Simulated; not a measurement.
# Chromium, dhcp under r²SCAN: from relaxation to bulk modulus, part 2 of 3

What does r²SCAN give for chromium in the dhcp structure? We relax it, solve it on a dense k-mesh, then scale the cell to 7 volumes from 88 to 112 % of the relaxed one and try a fit of the equation of state. The start is antiferromagnetic (alternate layers). The k-meshes are 14×14×4 for the relaxation; 17×17×6 for the dense run; 14×14×5 for the volumes.

DFT, r2SCAN, plane waves (500 eV) with PAW, scalar-relativistic. Earlier steps stand in the parts before.

**4. Volume × 0.88**

input.yaml

```yaml
crystal:
  lattice:
    - [2.755453702, 0.0, 0.0]
    - [-1.377726851, 2.3862929049, 0.0]
    - [0.0, 0.0, 7.6173584179]
  atoms:
    - { symbol: Cr, position: [1.0, 0.0, 0.0], spin: 2.777 }
    - { symbol: Cr, position: [1.0, 0.0, 0.5], spin: 2.777 }
    - { symbol: Cr, position: [0.3333333333, 0.6666666667, 0.25], spin: -2.944 }
    - { symbol: Cr, position: [0.6666666667, 0.3333333333, 0.75], spin: -2.944 }
hamiltonian:
  xc: r2scan
  pseudopotentials:
    kind: paw
    paw:
      Cr: "pseudopotentials/Cr.paw"
basis:
  ecutwfc: 500
  fft_grid_basis: typed
kpoints:
  mp_grid: { grid: [14, 14, 5], shift: [0, 0, 0] }
magnetization:
  spin_polarized: true
scf:
  occupations: { method: fermi_dirac, width: 0.05 }
  lower_state_search: "off"
output:
  stress: true
  write_density: true
  write_potential: true
  elf: true
  volumetric_format: npy
```

Run with:

```sh
$ dft run input.yaml --threads 1 --pin off --max-ram 3584MiB --backend cpu --events-out ev --progress --plain --runs-dir out
```

What it wrote:

```text
Engine: dft, x86_64-unknown-linux-gnu
Pseudopotentials: kind: paw
Pseudopotential: Cr, paw, valence charge 14, recommended cutoff 500 eV (meta_gga), <dir>
Functional definition: r2SCAN
  parameter k0 = 0.174
  parameter k1 = 0.065
  parameter a1 = 4.9479
  exchange = r2scan_x(k0 = k0, k1 = k1, a1 = a1)
  correlation = r2scan_c
Crystal: 4 atoms, lattice volume = 50.087 Å³
Basis set: ecut = 500 eV, 1239 PW (Γ), exchange–correlation on 96×96×240 points (64 copies of the dense FFT grid, shifted against one another)
Bands: 41, of which v1, the nominal top of the filled ones, is band 28 counted from 1 (27 counted from 0)
Symmetry: 24 space group operations
Space group: P63/mmc (ITA 194), of the structure as read, at distance tolerance 3.7e-5 Å
Magnetic group: BNS 194.263 (UNI 1493), of the structure as read, at distance tolerance 3.7e-5 Å
k-points: 72 of 980
Non-local potential: Cr, projectors of the file, l = 0: 3, l = 1: 2, l = 2: 3, l = 3: 1
PAW form: soft (Blöchl's): semilocal exchange-correlation on the pseudo side does not see the compensation charge
PAW frozen core: Cr, regenerated for the run's functional (the file was generated under x = pbe(κ = 0.804, μ = 0.2195149727645171), c = pbe(β = 0.06672455060314922))
PAW one-centre angular grid: Cr, 590 points (default); XC on 160 Gauss nodes
Initial density: superposition of atomic densities (chi_scale 0.1, normalization cell)
Starting moments: Σ|m| = 11.442 μB on 4 of 4 sites
Initial wavefunctions: pseudopotential atomic-orbital guess
Functional: x = r2scan, c = r2scan; τ floored in thin density (d = 2e-4 eV/Å³)
SCF iter   1: F=-13521.064088 eV  HF=-13530.865501 eV  |F-HF|=9.80e0  |Δ(HF+E_count)|=         —  Δρ=1.37e-1 (↑1.36e-1 ↓1.37e-1)  dr2=1.50e1  dr2_τ=1.83e-1  dr2_m=4.43e0  M=-0.594 μB ∫|m|=8.149 μB  β_m=0.30  ethr=3.10e-3  ⟨swp⟩=3.6  Hψ=18360  notcnv=0  defer=49
preconditioner: auto → Kerker (q_TF=auto, 2.780 Å⁻¹)  [metal: Δε(μ)=0.008 eV  Ē_g=6.371 eV  σ=0.050 eV  W_gap=0.04  n_scr=24 (ndim 8)  ℏωp=25.7 eV  f_vac=0.000  D(μ)=2.73/eV (n_scr^D=36)]
spin=Collinear: Kerker preconditioning applied to the charge; magnetization (m = ρ↑ − ρ↓) channel mixes plain (no charge-response kernel on spin).
SCF iter   2: F=-13526.950044 eV  HF=-13528.409344 eV  |F-HF|=1.46e0  |Δ(HF+E_count)|=    2.46e0  Δρ=7.30e-2 (↑7.30e-2 ↓6.98e-2)  dr2=4.15e0  dr2_τ=1.00e-1  dr2_m=1.27e0  M=-0.589 μB ∫|m|=8.799 μB  β_m=0.30  ethr=3.10e-3  ⟨swp⟩=2.0  Hψ=12122  notcnv=0  defer=267  κ⁻¹=1.0e0(r=1)
SCF iter   3: F=-13528.517707 eV  HF=-13528.241909 eV  |F-HF|=2.76e-1  |Δ(HF+E_count)|=   1.67e-1  Δρ=2.80e-2 (↑2.64e-2 ↓2.80e-2)  dr2=2.74e-1  dr2_τ=2.73e-2  dr2_m=2.20e-1  M=-0.554 μB ∫|m|=9.381 μB  β_m=0.30  ethr=3.10e-3  ⟨swp⟩=2.1  Hψ=11576  notcnv=0  defer=268  κ⁻¹=6.1e-3(r=2)
SCF iter   4: F=-13528.562083 eV  HF=-13528.391413 eV  |F-HF|=1.71e-1  |Δ(HF+E_count)|=   1.50e-1  Δρ=2.09e-2 (↑2.09e-2 ↓1.68e-2)  dr2=1.02e-1  dr2_τ=1.31e-2  dr2_m=1.14e-1  M=-0.610 μB ∫|m|=9.429 μB  β_m=0.30  ethr=4.90e-4  ⟨swp⟩=3.0  Hψ=12329  notcnv=0  defer=260  κ⁻¹=4.2e-3(r=3)
SCF iter   5: F=-13528.602069 eV  HF=-13528.534645 eV  |F-HF|=6.74e-2  |Δ(HF+E_count)|=   1.43e-1  Δρ=1.32e-2 (↑1.10e-2 ↓1.32e-2)  dr2=4.49e-2  dr2_τ=5.49e-3  dr2_m=5.53e-2  M=-0.593 μB ∫|m|=9.497 μB  β_m=1.00  ethr=1.82e-4  ⟨swp⟩=2.4  Hψ=12036  notcnv=0  defer=260  κ⁻¹=1.3e-4(r=4)
SCF iter   6: F=-13528.634451 eV  HF=-13528.640821 eV  |F-HF|=6.37e-3  |Δ(HF+E_count)|=   1.06e-1  Δρ=2.63e-3 (↑2.51e-3 ↓2.63e-3)  dr2=2.04e-3  dr2_τ=2.28e-4  dr2_m=2.27e-3  M=-0.633 μB ∫|m|=9.643 μB  β_m=1.00  ethr=8.03e-5  ⟨swp⟩=2.0  Hψ=11916  notcnv=0  defer=260  κ⁻¹=1.3e-5(r=5)
SCF iter   7: F=-13528.638610 eV  HF=-13528.640104 eV  |F-HF|=1.49e-3  |Δ(HF+E_count)|=   7.17e-4  Δρ=1.88e-3 (↑1.63e-3 ↓1.88e-3)  dr2=1.65e-3  dr2_τ=5.34e-5  dr2_m=9.20e-4  M=-0.648 μB ∫|m|=9.724 μB  β_m=1.00  ethr=3.65e-6  ⟨swp⟩=2.0  Hψ=11846  notcnv=0  defer=260  κ⁻¹=2.1e-6(r=6)
SCF iter   8: F=-13528.639576 eV  HF=-13528.637248 eV  |F-HF|=2.33e-3  |Δ(HF+E_count)|=   2.86e-3  Δρ=8.53e-4 (↑8.53e-4 ↓6.58e-4)  dr2=9.33e-4  dr2_τ=8.97e-6  dr2_m=4.93e-5  M=-0.655 μB ∫|m|=9.740 μB  β_m=1.00  ethr=2.95e-6  ⟨swp⟩=2.0  Hψ=11026  notcnv=0  defer=260  κ⁻¹=1.0e-7(r=7)
SCF iter   9: F=-13528.640187 eV  HF=-13528.639021 eV  |F-HF|=1.17e-3  |Δ(HF+E_count)|=   1.77e-3  Δρ=9.64e-4 (↑5.34e-4 ↓9.64e-4)  dr2=4.46e-4  dr2_τ=7.72e-6  dr2_m=1.51e-4  M=-0.663 μB ∫|m|=9.764 μB  β_m=1.00  ethr=1.67e-6  ⟨swp⟩=2.0  Hψ=11046  notcnv=0  defer=260  κ⁻¹=4.5e-8(r=8)
SCF iter  10: F=-13528.640615 eV  HF=-13528.639405 eV  |F-HF|=1.21e-3  |Δ(HF+E_count)|=   3.84e-4  Δρ=5.63e-4 (↑5.63e-4 ↓4.49e-4)  dr2=2.21e-4  dr2_τ=2.61e-6  dr2_m=5.79e-5  M=-0.667 μB ∫|m|=9.756 μB  β_m=0.30  ethr=7.97e-7  ⟨swp⟩=2.0  Hψ=10324  notcnv=0  defer=260  κ⁻¹=9.2e-8(r=8)
SCF iter  11: F=-13528.640704 eV  HF=-13528.640045 eV  |F-HF|=6.59e-4  |Δ(HF+E_count)|=   6.41e-4  Δρ=3.89e-4 (↑1.50e-4 ↓3.89e-4)  dr2=1.04e-4  dr2_τ=1.29e-6  dr2_m=1.88e-5  M=-0.669 μB ∫|m|=9.760 μB  β_m=1.20  ethr=3.95e-7  ⟨swp⟩=2.0  Hψ=10323  notcnv=0  defer=260
Mixer restart at iter 11: flushing history
spin-set hold released at iteration 11 (site moments contracting): the magnetisation degrees of freedom join the quasi-Newton model from the next iteration; the mixer history was flushed
SCF iter  12: F=-13528.640824 eV  HF=-13528.640494 eV  |F-HF|=3.31e-4  |Δ(HF+E_count)|=   4.48e-4  Δρ=2.90e-4 (↑2.34e-4 ↓2.90e-4)  dr2=7.57e-5  dr2_τ=1.18e-6  dr2_m=1.65e-5  M=-0.675 μB ∫|m|=9.761 μB  β_m=1.20  ethr=1.87e-7  ⟨swp⟩=2.1  Hψ=9234  notcnv=0  defer=260  κ⁻¹=1.0e0(r=1)
SCF iter  13: F=-13528.640898 eV  HF=-13528.640588 eV  |F-HF|=3.10e-4  |Δ(HF+E_count)|=   9.44e-5  Δρ=1.24e-4 (↑8.45e-5 ↓1.24e-4)  dr2=5.81e-6  dr2_τ=2.03e-7  dr2_m=3.22e-6  M=-0.676 μB ∫|m|=9.760 μB  β_m=1.20  ethr=1.35e-7  ⟨swp⟩=1.2  Hψ=5822  notcnv=0  defer=260  κ⁻¹=1.2e-2(r=2)
SCF iter  14: F=-13528.640951 eV  HF=-13528.640850 eV  |F-HF|=1.00e-4  |Δ(HF+E_count)|=   2.62e-4  Δρ=7.99e-5 (↑6.41e-5 ↓7.99e-5)  dr2=3.62e-6  dr2_τ=8.03e-8  dr2_m=1.50e-6  M=-0.680 μB ∫|m|=9.758 μB  β_m=1.20  ethr=1.04e-8  ⟨swp⟩=2.0  Hψ=9797  notcnv=0  defer=260  κ⁻¹=1.7e-3(r=3)
SCF iter  15: F=-13528.640966 eV  HF=-13528.640921 eV  |F-HF|=4.49e-5  |Δ(HF+E_count)|=   7.02e-5  Δρ=6.09e-5 (↑5.47e-5 ↓6.09e-5)  dr2=3.15e-6  dr2_τ=5.45e-8  dr2_m=8.37e-7  M=-0.682 μB ∫|m|=9.756 μB  β_m=1.20  ethr=6.46e-9  ⟨swp⟩=2.0  Hψ=9722  notcnv=0  defer=260  κ⁻¹=1.2e-4(r=4)
SCF iter  16: F=-13528.640980 eV  HF=-13528.640977 eV  |F-HF|=2.75e-6  |Δ(HF+E_count)|=   5.63e-5  Δρ=3.10e-5 (↑3.10e-5 ↓2.37e-5)  dr2=1.06e-6  dr2_τ=1.23e-8  dr2_m=1.66e-7  M=-0.686 μB ∫|m|=9.751 μB  β_m=1.20  ethr=5.62e-9  ⟨swp⟩=2.1  Hψ=9809  notcnv=0  defer=260  κ⁻¹=2.3e-5(r=5)
SCF iter  17: F=-13528.640980 eV  HF=-13528.640974 eV  |F-HF|=5.38e-6  |Δ(HF+E_count)|=   2.47e-6  Δρ=1.60e-5 (↑1.60e-5 ↓1.41e-5)  dr2=1.33e-7  dr2_τ=4.59e-9  dr2_m=5.93e-8  M=-0.686 μB ∫|m|=9.749 μB  β_m=1.20  ethr=1.89e-9  ⟨swp⟩=2.0  Hψ=9722  notcnv=0  defer=260  κ⁻¹=1.4e-5(r=6)
SCF iter  18: F=-13528.640981 eV  HF=-13528.640978 eV  |F-HF|=3.34e-6  |Δ(HF+E_count)|=   3.19e-6  Δρ=1.05e-5 (↑1.05e-5 ↓1.03e-5)  dr2=3.56e-8  dr2_τ=3.15e-9  dr2_m=2.60e-8  M=-0.687 μB ∫|m|=9.748 μB  β_m=1.20  ethr=1.79e-10  ⟨swp⟩=12.9  Hψ=33982  notcnv=0  κ⁻¹=1.2e-5(r=7)
SCF iter  19: F=-13528.640982 eV  HF=-13528.640981 eV  |F-HF|=2.26e-7  |Δ(HF+E_count)|=   3.82e-6  Δρ=4.39e-6 (↑3.44e-6 ↓4.39e-6)  dr2=5.08e-9  dr2_τ=4.98e-10  dr2_m=3.41e-9  M=-0.687 μB ∫|m|=9.747 μB  β_m=1.20  ethr=6.35e-11  ⟨swp⟩=8.0  Hψ=32613  notcnv=0  κ⁻¹=6.0e-6(r=8)
SCF iter  20: F=-13528.640982 eV  HF=-13528.640982 eV  |F-HF|=2.51e-8  |Δ(HF+E_count)|=   2.63e-7  Δρ=1.71e-6 (↑1.71e-6 ↓1.50e-6)  dr2=1.64e-9  dr2_τ=6.88e-11  dr2_m=6.78e-11  M=-0.688 μB ∫|m|=9.747 μB  ethr=9.08e-12  ⟨swp⟩=7.6  Hψ=28785  notcnv=0
SCF 1 converged in 20 iterations: F = -13528.640982 eV  dr2 = 1.64e-9
this state was not tested for a lower state beside it, because the mixer in use, unlike msr1, does not test its closes by its own steps (another_mixer; see scf.mixing.algorithm and scf.lower_state_search)
SCF converged after 20 iterations
Magnetization: -0.6876 μB (27.6562 up, 28.3438 down)
Absolute magnetization: 9.7470 μB (∫|ρ↑−ρ↓|, with the PAW one-centre terms)
Spin contamination: 3.4824 ħ² per cell (⟨S²⟩ above its minimum at these occupations)
Per-site moments (μB) at R_I (Å): [(2.0764596094407124, 1.0235779214499032), (2.0764596094407155, 1.0235779214499032), (-2.3598767935285547, 1.0235779214499032), (-2.3598767935285556, 1.0235779214499032)]
Free energy (F): -13528.640982 eV
Harris-Foulkes:  -13528.640982 eV  (|F-HF|=2.51e-8)
Internal energy: -13528.615681 eV  (E = F + TS)
E sigma→0 (E₀):  -13528.628331 eV
Entropy (-TS):   -0.025301 eV (-6.325 meV/atom)
Fermi energy:    17.928628 eV
--- Per-component energies (eV) ---
  E_band       = -714.126048
  E_kinetic    = 1376.679987
  E_local      = -5061.841241  (includes V_loc(G=0)·N_el)
  E_nonlocal   = 328.248212
  E_hartree    = 2197.978101
  E_xc         = -549.788544
  E_vxc        = -800.462623  (∫ρ·V_xc dr)
  E_paw        = -4820.127226  (= ΣΔE_a)
  E_vpaw       = -1003.754669  (= ΣTr[D̂ρ^β])
  E_aug_tail   = 0.000950  (compensation charges beyond the density's cutoff)
  E_vtau       = 51.048637  (kinetic-family band-sum trace: ∫τ·v_τ [+ j·A + Jᵃ·Aᵃ] dr)
  E_ewald      = -6998.676612
  E_core_change = -1.089309  (= ΣΔE_core)
  E_smearing   = -0.025301  (= −TS)
  E_closure    = -0.000000  (closes the sum)
  Σ components = -13528.640982   (vs F -13528.640982, Δ=0.00e0)
--- Stress (GPa, compression-positive) ---
        9.358305       0.000000       0.000000
       -0.000000       9.358305       0.000000
        0.000000       0.000000      11.167598
  P = ⅓ Tr σ = 9.9614 GPa (99.614 kbar)
--- Band table (eV; the first three rows and the last of 144) ---
  k-point 0 ↑: bands = ["-57.6430", "-57.6381", "-54.6033", "-54.5965", "-27.9168", "-27.8469", "-27.5926", "-27.5926", "-27.5889", "-27.5889", "-24.7495", "-24.6541", "-24.5645", "-24.5645", "-24.5590", "-24.5590", "9.6442", "12.0047", "12.7789", "13.6660", "16.0957", "16.0957", "16.4468", "16.4468", "16.6185", "16.7540", "16.7540", "17.2516", "17.2516", "18.7810", "19.0970", "19.1313", "19.1313", "20.1242", "20.1242", "20.2377", "20.5457", "20.5457", "21.5111", "21.5111", "29.3197"]
  k-point 1 ↑: bands = ["-57.6425", "-57.6386", "-54.6027", "-54.5972", "-27.9102", "-27.8537", "-27.5923", "-27.5923", "-27.5892", "-27.5892", "-24.7402", "-24.6630", "-24.5640", "-24.5640", "-24.5595", "-24.5595", "9.7722", "11.4683", "13.1957", "13.6774", "16.1348", "16.1348", "16.4390", "16.4390", "16.7542", "16.7542", "16.8216", "17.1700", "17.1700", "18.8815", "18.8991", "19.2394", "19.2394", "19.9830", "20.0132", "20.0132", "20.6741", "20.6741", "21.4325", "21.4325", "29.8347"]
  k-point 2 ↑: bands = ["-57.6413", "-57.6398", "-54.6010", "-54.5989", "-27.8930", "-27.8715", "-27.5913", "-27.5913", "-27.5902", "-27.5902", "-24.7161", "-24.6866", "-24.5626", "-24.5626", "-24.5609", "-24.5609", "10.1470", "10.7372", "13.5652", "13.6790", "16.2392", "16.2392", "16.3657", "16.3657", "16.8260", "16.8260", "16.9915", "16.9915", "17.4347", "18.2693", "19.1477", "19.4933", "19.4933", "19.5249", "19.7774", "19.7774", "20.9385", "20.9385", "21.2204", "21.2204", "31.1401"]
  k-point 71 ↓: bands = ["-57.7710", "-57.7710", "-54.7170", "-54.7168", "-28.0730", "-28.0657", "-28.0181", "-28.0152", "-27.9710", "-27.9686", "-25.0590", "-25.0530", "-24.9961", "-24.9936", "-24.7429", "-24.7311", "14.3967", "14.4369", "14.5830", "14.6283", "14.8588", "14.9498", "15.0058", "15.1148", "15.7665", "15.8008", "17.5680", "17.6892", "18.8533", "18.8697", "19.6823", "19.7513", "20.1444", "20.2729", "20.5410", "20.6626", "23.4033", "23.6136", "24.0808", "24.3570", "25.5643"]
```

Wall time 92 s (1 thread of Intel Xeon Platinum 8259CL at 2.50GHz (Skylake/Cascade Lake), shared host); peak memory 0.79 GiB.

Density in a lattice plane of the grid's cell (edges 2.76 and 7.62 Å, at 0.000 of the third edge), which holds Cr. It is the smooth density of the valence electrons, not physical close to the nuclei.

Ten even steps from ' ' (0.26 e/Å³) to '@' (22.81 e/Å³):
```
==::          ::
                
                
                
                
                
                
                
==::          ::
@@++          ++
==::          ::
                
                
                
                
                
                
                
==::          ::
@@++          ++
```
Columns run along the first of these edges and rows up along the second, over one cell in 8 and 20 even steps from the bottom left corner. Atoms in the plane (fractional): Cr at (0.00, 0.00), Cr at (0.00, 0.50).

Spin density (up less down) in a lattice plane of the grid's cell (edges 2.76 and 7.62 Å, at 0.000 of the third edge), which holds Cr.

Ten even steps from '0' (-0.24 e/Å³) to '9' (3.48 e/Å³):
```
43100013
11000001
00000000
00000000
00000000
00000000
00000000
11000001
53100013
95100015
53100013
11000001
00000000
00000000
00000000
00000000
00000000
11000001
43100013
95100015
```
Columns run along the first of these edges and rows up along the second, over one cell in 8 and 20 even steps from the bottom left corner. Atoms in the plane (fractional): Cr at (0.00, 0.00), Cr at (0.00, 0.50).

[end of part 2 of 3]
